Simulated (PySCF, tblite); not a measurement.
# C5H9ClO2: Lewis adducts, part 2 of 2

tblite 0.8.0 and PySCF 2.14.0. Atoms count from 0.

### Step 12. Geometry optimisation with GFN2-xTB

This step treats C6H12ClO2−, `CC(C)(CCl)[C@](C)([O-])O`.

The job: settings as JSON, then the geometry in Å.

```
{"job": {"kind": "relax", "xc": "GFN2-xTB", "basis": "xTB"}, "charge": -1, "multiplicity": 1}
C     -0.218300    -1.515000     0.133700
C     -0.111200     0.023600     0.008500
C     -0.391900     0.475800    -1.392900
C     -0.993900     0.739300     1.034600
Cl    -2.736200     0.381500     0.816700
C      1.318100     0.410800     0.367800
O      1.650300     1.155500     1.263700
O      2.241000    -0.139500    -0.435700
H      0.447200    -2.016300    -0.571600
H     -0.005000    -1.864800     1.159400
H     -1.275300    -1.808300    -0.096200
H     -1.456700     0.224200    -1.651200
H     -0.300400     1.575700    -1.478400
H      0.265400    -0.008700    -2.126600
H     -0.757900     0.422700     2.077200
H     -0.875800     1.815100     1.018500
H      3.105200     0.162500    -0.152900
C      1.571200    -0.615300     1.494100
H      1.940000    -1.559100     1.082900
H      2.345100    -0.213200     2.218900
H      0.624200    -0.785700     2.059600
```

The log of the run:

```text
step      E/eV     max force
  0    -860.87229   17.788
  1    -864.14054    6.398
  2    -865.29489    3.263
  3    -865.77459    2.249
  4    -866.07919    1.677
  5    -866.28086    1.803
  6    -866.49611    0.934
  7    -866.56724    0.891
  8    -866.63349    0.792
  9    -866.66877    0.582
 10    -866.69208    0.397
 11    -866.71578    0.471
 12    -866.74166    0.625
 13    -866.77040    0.612
 14    -866.79682    0.442
 15    -866.81358    0.300
 16    -866.82219    0.286
 17    -866.83169    0.356
 18    -866.84409    0.384
 19    -866.85449    0.260
 20    -866.86118    0.212
 21    -866.86708    0.212
 22    -866.87310    0.216
 23    -866.87937    0.289
 24    -866.88482    0.365
 25    -866.89178    0.204
 26    -866.89991    0.263
 27    -866.90810    0.249
 28    -866.91470    0.232
 29    -866.92050    0.195
 30    -866.92667    0.257
 31    -866.93220    0.215
 32    -866.93524    0.528
 33    -866.94107    0.163
 34    -866.94584    0.114
 35    -866.95095    0.168
 36    -866.95517    0.201
 37    -866.95830    0.131
 38    -866.96024    0.094
 39    -866.96155    0.123
 40    -866.96286    0.093
 41    -866.96475    0.117
 42    -866.96640    0.124
 43    -866.96834    0.134
 44    -866.97013    0.118
 45    -866.97165    0.091
 46    -866.97284    0.110
 47    -866.97383    0.109
 48    -866.97447    0.111
 49    -866.97525    0.067
 50    -866.97586    0.048
 51    -866.97626    0.043
 52    -866.97658    0.036
 53    -866.97677    0.029
 54    -866.97691    0.025
 55    -866.97705    0.025
 56    -866.97718    0.025
 57    -866.97730    0.023
 58    -866.97743    0.023
 59    -866.97754    0.024
 60    -866.97764    0.020
 61    -866.97772    0.019
 62    -866.97782    0.022
 63    -866.97798    0.038
 64    -866.97820    0.045
 65    -866.97841    0.039
 66    -866.97856    0.025
 67    -866.97868    0.021
 68    -866.97880    0.032
 69    -866.97894    0.033
 70    -866.97904    0.020
 71    -866.97911    0.020
 72    -866.97919    0.020
 73    -866.97932    0.039
 74    -866.97949    0.049
 75    -866.97966    0.040
 76    -866.97980    0.024
 77    -866.97990    0.020
 78    -866.98001    0.027
 79    -866.98011    0.028
 80    -866.98019    0.017
 81    -866.98023    0.017
 82    -866.98027    0.015
 83    -866.98030    0.016
 84    -866.98032    0.014
 85    -866.98034    0.011
 86    -866.98036    0.012
 87    -866.98039    0.021
 88    -866.98043    0.023
 89    -866.98048    0.017
 90    -866.98053    0.018
 91    -866.98059    0.018
 92    -866.98065    0.022
 93    -866.98071    0.020
 94    -866.98076    0.014
 95    -866.98079    0.011
 96    -866.98081    0.014
 97    -866.98084    0.015
 98    -866.98086    0.009
```

Hardware: 1 thread of Arm Neoverse V1, shared host.

The steps of the relaxation: (not every step is listed)

```csv
step,energy from step 0 (eV),largest force (eV/Å)
0,0.0000,17.7879
1,-3.2682,6.3981
2,-4.4226,3.2628
3,-4.9023,2.2486
4,-5.2069,1.6773
5,-5.4086,1.8032
6,-5.6238,0.9343
7,-5.6949,0.8911
8,-5.7612,0.7923
16,-5.9499,0.2861
24,-6.0125,0.3654
32,-6.0630,0.5279
40,-6.0906,0.0929
48,-6.1022,0.1115
56,-6.1049,0.0255
64,-6.1059,0.0448
72,-6.1069,0.0203
80,-6.1079,0.0170
88,-6.1081,0.0234
93,-6.1084,0.0203
94,-6.1085,0.0143
95,-6.1085,0.0112
96,-6.1085,0.0139
97,-6.1085,0.0151
98,-6.1086,0.0094
```

Close pairs (by a distance rule), those that changed most:

```csv
bond,before (Å),after (Å),change (Å)
C5–O7,1.342,1.490,+0.148
C1–C5,1.524,1.638,+0.114
C5–O6,1.211,1.281,+0.070
C17–H19,1.134,1.088,-0.046
C2–H11,1.124,1.092,-0.032
C1–C2,1.499,1.529,+0.030
C17–H20,1.116,1.088,-0.028
C0–H10,1.121,1.093,-0.028
```

The end geometry stands in the next job.

### Step 13. Vibrational analysis with GFN2-xTB

The job: settings as JSON, then the geometry in Å.

```
{"job": {"kind": "ir", "xc": "GFN2-xTB", "basis": "xTB"}, "charge": -1, "multiplicity": 1}
C     -0.382626    -1.605342    -0.031614
C     -0.126839    -0.107392     0.075962
C     -0.291179     0.552654    -1.292939
C     -1.042237     0.547774     1.076075
Cl    -2.782033     0.497468     0.628534
C      1.383144     0.271582     0.583864
O      1.544595     1.536925     0.703599
O      2.261084    -0.316726    -0.466577
H      0.432005    -2.068641    -0.583031
H     -0.449140    -2.066567     0.952515
H     -1.320402    -1.793589    -0.560487
H     -1.331678     0.539599    -1.623455
H      0.055521     1.582817    -1.220087
H      0.317987     0.028278    -2.025809
H     -1.001405     0.061926     2.050378
H     -0.779318     1.601357     1.170675
H      2.636035     0.464451    -0.885688
C      1.736485    -0.577941     1.845930
H      1.746376    -1.639086     1.614129
H      2.733922    -0.275848     2.158322
H      1.044648    -0.372818     2.659710
```

The log of the run:

```text
mode    cm-1     km/mol
  1      63.1      1.67
  2      89.7      4.36
  3     150.5      4.55
  4     178.6      0.06
  5     207.6      2.30
  6     222.2      2.92
  7     238.2      1.31
  8     268.4     62.78
  9     281.6      0.32
 10     295.6     12.07
 11     331.9      6.03
 12     340.8      0.60
 13     383.0      2.08
 14     402.3      2.56
 15     476.6     26.60
 16     520.0      3.52
 17     565.9     22.21
 18     659.2     29.57
 19     687.4    126.70
 20     760.0    238.73
 21     849.6     75.93
 22     885.6      4.32
 23     904.1     95.09
 24     970.8      1.38
 25    1000.0      2.36
 26    1019.7     10.35
 27    1027.2    119.50
 28    1050.9    189.50
 29    1105.2      1.76
 30    1117.4     41.88
 31    1154.6      4.60
 32    1232.9     38.56
 33    1256.1     14.98
 34    1273.0     17.08
 35    1347.1     12.48
 36    1369.8    227.61
 37    1390.4    101.74
 38    1401.9     65.62
 39    1437.0      4.69
 40    1483.8      8.15
 41    1492.1      2.97
 42    1502.0      0.78
 43    1507.9      2.98
 44    1512.5      2.23
 45    1522.3      2.15
 46    2951.8     53.09
 47    2964.3    113.87
 48    2985.2     13.16
 49    2991.7      1.65
 50    3006.8     21.93
 51    3010.6     35.84
 52    3011.1     99.26
 53    3020.5     70.40
 54    3024.1     47.09
 55    3025.8     29.47
 56    3034.8     56.31
 57    3574.4      6.58
ZPE 445.834  H(298)-E 478.313  G(298)-E 351.972 kJ/mol  S 423.75 J/(mol K)
```

Which atoms move in the most intense modes:

```csv
cm⁻¹,km/mol,atoms
687,126.7,"C3 36 %, C1 14 %"
760,238.7,"C5 44 %, O7 20 %, H20 13 %"
1027,119.5,"H20 26 %, C5 20 %, C17 13 %"
1051,189.5,"C5 32 %, H19 29 %, C17 15 %"
1370,227.6,"C5 31 %, O6 15 %, H11 12 %, H12 11 %"
1390,101.7,"C5 17 %, H10 16 %, H8 14 %, H9 13 %"
2964,113.9,H11 89 %
3011,99.3,"H9 49 %, H20 30 %"
```

### Step 14. Optimising the geometry at PBE0-D3(BJ)/ma-def2-SVP

This step treats C6H12ClO2−, `CC(C)(CCl)[C@](C)([O-])O`.

The job, as its differences from that of step 13:

```diff
@@ -1,2 +1,2 @@
-{"job": {"kind": "ir", "xc": "GFN2-xTB", "basis": "xTB"}, "charge": -1, "multiplicity": 1}
+{"job": {"xc": "PBE0", "basis": "ma-def2-SVP", "d3": "d3bj", "grid": 1, "kind": "geom"}, "charge": -1, "multiplicity": 1}
 C     -0.382626    -1.605342    -0.031614
```

The log of the run:

```text
step   0  E = -845.56927509  max force = 0.019398
step   1  E = -845.57232329  max force = 0.002055
step   2  E = -845.57240854  max force = 0.000368
step   3  E = -845.57241974  max force = 0.000198
optimisation converged
```

Run time: 1.8 min. Hardware: 1 thread of Arm Neoverse V1, shared host; peak memory 1.1 GiB.

Step by step:

```csv
step,energy from step 0 (eV),largest force component (eV/Å)
0,0.0000,0.9975
1,-0.0829,0.1057
2,-0.0853,0.0189
3,-0.0856,0.0102
```

Close pairs (by a distance rule), those that changed most:

```csv
bond,before (Å),after (Å),change (Å)
C3–Cl4,1.797,1.837,+0.039
C5–O6,1.281,1.305,+0.024
C1–C5,1.638,1.616,-0.021
C17–H18,1.086,1.102,+0.016
C17–H20,1.088,1.102,+0.014
C0–H8,1.087,1.101,+0.013
C5–C17,1.562,1.549,-0.013
C0–H9,1.089,1.102,+0.013
```

The final coordinates are the input of the step that follows.

```csv
at the end point,value
point group (found at 0.08 Å tolerance),C1
"rotational constants (GHz, main isotopes)","2.290, 0.841, 0.821"
```

### Step 15. Single point (C₆H₁₂ClO₂−): wB97X-D3(BJ)/ma-def2-SVP

Geometry: PBE0-D3(BJ)/ma-def2-SVP.

The job: settings as JSON, then the geometry in Å.

```
{"job": {"kind": "sp", "xc": "wB97X", "basis": "ma-def2-SVP", "d3": "d3bj", "grid": 2}, "charge": -1, "multiplicity": 1}
C     -0.383962    -1.595263    -0.098139
C     -0.117915    -0.099804     0.039410
C     -0.233742     0.579303    -1.322145
C     -1.065569     0.554581     1.025419
Cl    -2.843885     0.410442     0.589552
C      1.350767     0.227376     0.629649
O      1.531539     1.508815     0.800760
O      2.286503    -0.312367    -0.384793
H      0.431541    -2.060788    -0.672634
H     -0.445396    -2.095910     0.881516
H     -1.335914    -1.782057    -0.624472
H     -1.271476     0.550335    -1.693931
H      0.094994     1.626032    -1.232179
H      0.418412     0.072954    -2.048671
H     -1.003958     0.101796     2.022369
H     -0.846827     1.626578     1.093465
H      2.702889     0.517497    -0.649086
C      1.654530    -0.618235     1.891029
H      1.652421    -1.704694     1.706611
H      2.661569    -0.321504     2.218870
H      0.952374    -0.387030     2.707788
```

The log of the run:

```text
coarse grid: 17752 points
cycle   1  E = -845.9688776342  dE =  1.132e+00  |g| = 1.058e+00  |ddm| = 7.104e+00
cycle   2  E = -845.8985141434  dE =  7.036e-02  |g| = 1.287e+00  |ddm| = 1.751e+01
cycle   3  E = -846.2085267896  dE = -3.100e-01  |g| = 1.239e-01  |ddm| = 1.405e+01
cycle   4  E = -846.2109561358  dE = -2.429e-03  |g| = 6.605e-02  |ddm| = 3.936e-01
cycle   5  E = -846.2118262089  dE = -8.701e-04  |g| = 1.446e-02  |ddm| = 3.391e-01
cycle   6  E = -846.2118744828  dE = -4.827e-05  |g| = 3.670e-03  |ddm| = 1.057e-01
cycle   7  E = -846.2118792036  dE = -4.721e-06  |g| = 8.714e-04  |ddm| = 4.096e-02
final grid: 165880 points
cycle   8  E = -846.3249130238  dE = -4.346e-05  |g| = 6.764e-03  |ddm| = 1.126e-01
cycle   9  E = -846.3249129136  dE =  1.102e-07  |g| = 7.268e-03  |ddm| = 3.341e-02
cycle  10  E = -846.3249224290  dE = -9.515e-06  |g| = 5.233e-04  |ddm| = 1.911e-02
cycle  11  E = -846.3249224929  dE = -6.388e-08  |g| = 2.972e-04  |ddm| = 3.006e-03
cycle  12  E = -846.3249225141  dE = -2.126e-08  |g| = 1.116e-04  |ddm| = 1.979e-03
cycle  13  E = -846.3249225171  dE = -3.013e-09  |g| = 2.230e-05  |ddm| = 6.485e-04
converged SCF energy = -846.3249225171
```

Wall time 23 s (1 thread of Arm Neoverse V1, shared host); peak memory 1.1 GiB.

### Step 16. Single point (CH₃−): wB97X-D3(BJ)/ma-def2-SVP

Geometry: PBE0-D3(BJ)/ma-def2-SVP.

The job: settings as JSON, then the geometry in Å.

```
{"job": {"kind": "sp", "xc": "wB97X", "basis": "ma-def2-SVP", "d3": "d3bj", "grid": 2}, "charge": -1, "multiplicity": 1}
C      0.132473    -0.101303     0.226832
H      0.872309    -0.010293    -0.598983
H     -0.683927    -0.781647    -0.101811
H     -0.300412     0.903247     0.428426
```

The log of the run:

```text
coarse grid: 2952 points
cycle   1  E = -39.7466587367  dE = -1.791e-01  |g| = 4.457e-01  |ddm| = 1.580e+00
cycle   2  E = -39.7668168432  dE = -2.016e-02  |g| = 4.469e-01  |ddm| = 1.026e+00
cycle   3  E = -39.8245563409  dE = -5.774e-02  |g| = 2.496e-02  |ddm| = 3.962e-01
cycle   4  E = -39.8249933759  dE = -4.370e-04  |g| = 1.195e-02  |ddm| = 6.428e-02
cycle   5  E = -39.8251060202  dE = -1.126e-04  |g| = 2.253e-03  |ddm| = 4.202e-02
cycle   6  E = -39.8251141642  dE = -8.144e-06  |g| = 5.178e-04  |ddm| = 1.345e-02
final grid: 27328 points
cycle   7  E = -39.8300183918  dE = -1.992e-06  |g| = 1.078e-03  |ddm| = 4.145e-03
cycle   8  E = -39.8300186075  dE = -2.157e-07  |g| = 1.040e-03  |ddm| = 2.525e-03
cycle   9  E = -39.8300189301  dE = -3.226e-07  |g| = 1.264e-04  |ddm| = 9.587e-04
cycle  10  E = -39.8300189799  dE = -4.980e-08  |g| = 5.170e-05  |ddm| = 1.191e-03
cycle  11  E = -39.8300189909  dE = -1.099e-08  |g| = 5.523e-06  |ddm| = 8.261e-04
cycle  12  E = -39.8300189910  dE = -6.073e-11  |g| = 1.343e-06  |ddm| = 5.474e-05
converged SCF energy = -39.8300189910
```

Wall time 0.27 s (1 thread of Arm Neoverse V1, shared host).

### Step 17. Single point (C6H12ClO2−): wB97X-D3(BJ)/ma-def2-SVP in dichloromethane

Geometry: PBE0-D3(BJ)/ma-def2-SVP.

The job: settings as JSON, then the geometry in Å.

```
{"job": {"kind": "sp", "xc": "wB97X", "basis": "ma-def2-SVP", "d3": "d3bj", "grid": 2, "solvent": "dichloromethane"}, "charge": -1, "multiplicity": 1}
C     -0.383962    -1.595263    -0.098139
C     -0.117915    -0.099804     0.039410
C     -0.233742     0.579303    -1.322145
C     -1.065569     0.554581     1.025419
Cl    -2.843885     0.410442     0.589552
C      1.350767     0.227376     0.629649
O      1.531539     1.508815     0.800760
O      2.286503    -0.312367    -0.384793
H      0.431541    -2.060788    -0.672634
H     -0.445396    -2.095910     0.881516
H     -1.335914    -1.782057    -0.624472
H     -1.271476     0.550335    -1.693931
H      0.094994     1.626032    -1.232179
H      0.418412     0.072954    -2.048671
H     -1.003958     0.101796     2.022369
H     -0.846827     1.626578     1.093465
H      2.702889     0.517497    -0.649086
C      1.654530    -0.618235     1.891029
H      1.652421    -1.704694     1.706611
H      2.661569    -0.321504     2.218870
H      0.952374    -0.387030     2.707788
```

The log of the run:

```text
final grid: 165880 points
cycle   1  E = -846.4045234371  dE = -2.412e-03  |g| = 3.194e-02  |ddm| = 1.537e+00
cycle   2  E = -846.4047030250  dE = -1.796e-04  |g| = 3.044e-02  |ddm| = 2.299e-01
cycle   3  E = -846.4048836145  dE = -1.806e-04  |g| = 5.284e-03  |ddm| = 8.530e-02
cycle   4  E = -846.4048975255  dE = -1.391e-05  |g| = 3.013e-03  |ddm| = 5.203e-02
cycle   5  E = -846.4049004484  dE = -2.923e-06  |g| = 5.970e-04  |ddm| = 1.711e-02
cycle   6  E = -846.4049005960  dE = -1.476e-07  |g| = 2.209e-04  |ddm| = 5.787e-03
cycle   7  E = -846.4049006138  dE = -1.782e-08  |g| = 8.386e-05  |ddm| = 2.163e-03
cycle   8  E = -846.4049006173  dE = -3.539e-09  |g| = 2.171e-05  |ddm| = 1.213e-03
converged SCF energy = -846.4049006173
```

Run time: 23 s. Hardware: 1 thread of Arm Neoverse V1, shared host; peak memory 1.4 GiB.

### Step 18. Single point (CH3−): wB97X-D3(BJ)/ma-def2-SVP in dichloromethane

Geometry: PBE0-D3(BJ)/ma-def2-SVP.

The job: settings as JSON, then the geometry in Å.

```
{"job": {"kind": "sp", "xc": "wB97X", "basis": "ma-def2-SVP", "d3": "d3bj", "grid": 2, "solvent": "dichloromethane"}, "charge": -1, "multiplicity": 1}
C      0.132473    -0.101303     0.226832
H      0.872309    -0.010293    -0.598983
H     -0.683927    -0.781647    -0.101811
H     -0.300412     0.903247     0.428426
```

The log of the run:

```text
final grid: 27328 points
cycle   1  E = -39.9322815961  dE = -2.580e-03  |g| = 3.734e-02  |ddm| = 2.533e-01
cycle   2  E = -39.9326501904  dE = -3.686e-04  |g| = 2.649e-02  |ddm| = 8.867e-02
cycle   3  E = -39.9328949759  dE = -2.448e-04  |g| = 5.641e-03  |ddm| = 3.165e-02
cycle   4  E = -39.9329491178  dE = -5.414e-05  |g| = 1.644e-03  |ddm| = 3.786e-02
cycle   5  E = -39.9329577283  dE = -8.611e-06  |g| = 3.713e-04  |ddm| = 1.754e-02
cycle   6  E = -39.9329580287  dE = -3.004e-07  |g| = 8.903e-05  |ddm| = 3.298e-03
cycle   7  E = -39.9329580415  dE = -1.277e-08  |g| = 1.698e-05  |ddm| = 5.828e-04
cycle   8  E = -39.9329580418  dE = -3.266e-10  |g| = 1.801e-06  |ddm| = 7.586e-05
converged SCF energy = -39.9329580418
```

Run time: 0.3 s. Hardware: 1 thread of Arm Neoverse V1, shared host.

### Step 19. Lewis adducts: wB97X-D3(BJ)/ma-def2-SVP

This step combines the energies above: geometries from PBE0-D3(BJ)/ma-def2-SVP, zero-point and thermal terms from GFN2-xTB.

The job: settings as JSON, then the geometry in Å.

```
{"job": {"kind": "la", "atoms": [5], "partners": ["H-", "CH3-"], "geom": {"xc": "PBE0", "basis": "ma-def2-SVP", "d3": "d3bj", "grid": 1}, "level": {"xc": "wB97X", "basis": "ma-def2-SVP", "d3": "d3bj", "solvents": ["dichloromethane"]}}, "charge": 0, "multiplicity": 1}
C     -0.234526    -1.508894     0.138960
C     -0.100510     0.014995     0.031531
C     -0.409375     0.483370    -1.396126
C     -0.991397     0.724704     1.055227
Cl    -2.732992     0.385304     0.805378
C      1.329110     0.412538     0.376540
O      1.649877     1.149654     1.274713
O      2.229522    -0.148472    -0.440694
H      0.438230    -2.009471    -0.570368
H      0.004318    -1.862083     1.154113
H     -1.268382    -1.804324    -0.089325
H     -1.448296     0.230920    -1.651103
H     -0.289243     1.573359    -1.495006
H      0.258028    -0.006819    -2.117712
H     -0.750435     0.405813     2.076681
H     -0.869428     1.813149     0.997456
H      3.103959     0.156364    -0.155859
```

Output (the driver's rows laid out field by field):

```text
Lewis adducts, wB97X-D3(BJ)/ma-def2-SVP // PBE0-D3(BJ)/ma-def2-SVP

row 1
  formula                 C5H10ClO2
  charge                  -1
  multiplicity            1
  smiles                  CC(C)(CCl)[C@H]([O-])O
  kept                    yes
  pieces                  1
  point_group             C1
  partner                 H-
  start_atom              5
  bound_to                5 C 1.138
  nearest                 5 C 1.138
  parent_bonds_kept       yes
  electronic              203.23
  enthalpy                188.08
  free_energy             157.85
  solution                dichloromethane 82.73
  partner_charge          0.008

row 2
  formula                 C6H12ClO2
  charge                  -1
  multiplicity            1
  smiles                  CC(C)(CCl)[C@](C)([O-])O
  kept                    yes
  pieces                  1
  point_group             C1
  partner                 CH3-
  start_atom              5
  bound_to                5 C 1.549
  nearest                 5 C 1.549
  parent_bonds_kept       yes
  electronic              266.38
  enthalpy                248.27
  free_energy             199.58
  solution                dichloromethane 160.62
  partner_charge          -0.093
```

It took 6 min on 1 thread of Arm Neoverse V1, shared host.

Some single points behind these values are not shown above.

Energy given off on binding (kJ/mol, gas phase, 298 K for the thermal columns):

```csv
partner,nearest atom,electronic,enthalpy,free energy
H-,"C5, 1.14 Å",203.2,188.1,157.8
CH3-,"C5, 1.55 Å",266.4,248.3,199.6
```

Enthalpies in a continuum (kJ/mol, same sign): dichloromethane: H- 82.7, CH3- 160.6.

### Step 20. What came out

This closing draws on all 2 parts.

| quantity | value |
| --- | --- |
| strongest single infrared mode (GFN2-xTB) | 1787 cm⁻¹, 439 km/mol |
| zero-point energy (GFN2-xTB) | 84.3 kcal/mol |
| point group | Cs |
| rotational constants (main isotopes) | 3.11, 1.04, 0.94 GHz |
| binding enthalpy (−ΔH), H- (wB97X-D3(BJ)/ma-def2-SVP) | 188.1 kJ/mol |
| binding enthalpy (−ΔH), CH3- (wB97X-D3(BJ)/ma-def2-SVP) | 248.3 kJ/mol |

**Reading.** All 45 modes are real, so the xTB geometry is a minimum. The strongest single mode, at 1787 cm⁻¹, moves mainly C5 and O6. Unscaled tight-binding wavenumbers are off by several per cent, some by more. Its intensities can rank the bands wrongly. Over 3 steps the energy fell by 0.037 eV; of the close pairs, C3–Cl4 changed most, 1.775 to 1.792 Å (PBE0/ma-def2-SVP). No frequency check was run at this level, so the end point may be a saddle. At wB97X-D3(BJ)/ma-def2-SVP the binding enthalpy (−ΔH) runs from 188.1 kJ/mol (H-) to 248.3 kJ/mol (CH3-).
